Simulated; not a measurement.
# SrCl2: from a guess to a relaxed structure, part 3 of 3

Aim: relax a trial structure of SrCl2 and see where it ends.

DFT PBE, scalar-relativistic, plane waves, PAW.

## 7. Changed: ecutrho_ratio 8, dr2_threshold 1.0e-05

Input file input.yaml:

```yaml
crystal:
  lattice:
    - [5.5936875531, 0.0, 0.0]
    - [0.0, 5.5936875531, 0.0]
    - [0.0, 0.0, 7.6833619484]
  atoms:
    - { symbol: Sr, position: [0.5, 0.5, 0.0] }
    - { symbol: Cl, position: [0.5, 0.0, 0.0] }
    - { symbol: Cl, position: [0.0, 0.5, 0.0] }
basis:
  ecutwfc: 420
  ecutrho_ratio: 8
kpoints:
  mp_grid: { grid: [4, 4, 4] }
hamiltonian:
  xc: pbe
scf:
  occupations: { method: gaussian, width: 0.02 }
  convergence: { dr2_threshold: 1.0e-05 }
output:
  forces: true
  eigenvalues: true
  stress: true
```

Command:

```console
$ dft run input.yaml --threads 1 --pin off --max-ram 2048MiB --backend cpu --events-out ev --progress --plain --runs-dir out
```

The log of the run, shortened:

```text
Warning: scf.convergence.dr2_threshold = 1e-5 eV is looser than this run's default, which is 1e-7 eV or tighter. The error in the forces grows as the threshold's square root, so leave the key out unless less accurate forces are enough
Warning: output.stress: scf.convergence.dr2_threshold = 1e-5 eV is looser than the 3e-10 eV advised for a printed stress (1e-10 eV for each atom of the cell: 3). What an SCF threshold leaves in a stress goes as its square root, and in the free energy as the threshold itself, and one [...]
Warning: RAYON_NUM_THREADS=1 ignored (pool sized by the plan → 1); use --threads N
[...]
Pseudopotentials: kind: paw
[...]
SCF converged after 6 iterations
Free energy (F): -5709.634504 eV
[...]
E sigma→0 (E₀):  -5709.634504 eV
Fermi energy:    -0.840594 eV
[...]
--- Forces (eV/Å), atoms counted from 1 ---
  atom   1  Sr    -0.00000000     0.00000000     0.00000000
  atom   2  Cl     0.00000000     0.00000000     0.00000000
  atom   3  Cl     0.00000000     0.00000000     0.00000000
[...]
--- Stress (GPa, compression-positive) ---
       -0.002786       0.000000       0.000000
        0.000000      -0.002786       0.000000
        0.000000       0.000000       0.029237
  P = ⅓ Tr σ = 0.0079 GPa (0.079 kbar)
--- Band table (eV; the first three rows and the last of 18) ---
  k-point 0: bands = ["-36.3747", "-18.5520", "-18.3545", "-18.3545", "-15.5150", "-15.3796", "-3.9455", "-3.9455", "-3.7374", "-3.4087", "-3.1798", "-3.1798", "1.1247", "2.8309", "2.8309", "2.8560"]
[...]
```

It took 3.9 s on 1 thread of Intel Xeon Platinum 8375C at 2.90GHz (Ice Lake), shared host; peak memory 0.58 GiB.

| run | ending | energy change | pressure (GPa) | gap (eV) | force (eV/Å) | cycles | time |
| --- | --- | --- | --- | --- | --- | --- | --- |
| step 6 | converged | 0 | 0.0 | 3.93 | 0.00 | - | 7.1 s |
| variant | converged | 0.0 meV/atom | 0.0 | 3.93 | 0.00 | 6 | 3.9 s |

Changing the numerical grids and convergence setting leaves the energy as it was (0.0 meV/atom).

## 8. Results

The summary covers parts 1 to 3. Changes of volume or cell count from the first structure of part 1.

```
                                                              quantity                                                                      value
                                symmetry at the end (tolerance 0.02 Å)                                               space group P4/mmm (No. 123)
                                                     conventional cell  a = 5.594 Å, b = 5.594 Å, c = 7.683 Å, α = 90.00°, β = 90.00°, γ = 90.00°
                                                                volume                                                              80.14 Å³/atom
energy over the elements (uncorrected; H, N, O, F and Cl as molecules)                                                              -2.17 eV/atom
                                                       gap on the mesh                                                                    3.93 eV
```

The space group P4/mmm (No. 123) is kept, and the volume per atom grows by 131.5 % from the first guess. A negative formation energy is needed for stability but isn't enough; other structures and compounds were not set against it here. No finished test with a distortion of lower symmetry is shown, so the end may be a saddle point. The cell holds empty space of several Å, a single layer or slab in vacuum, so volume, pressure and the long edge depend on that space.
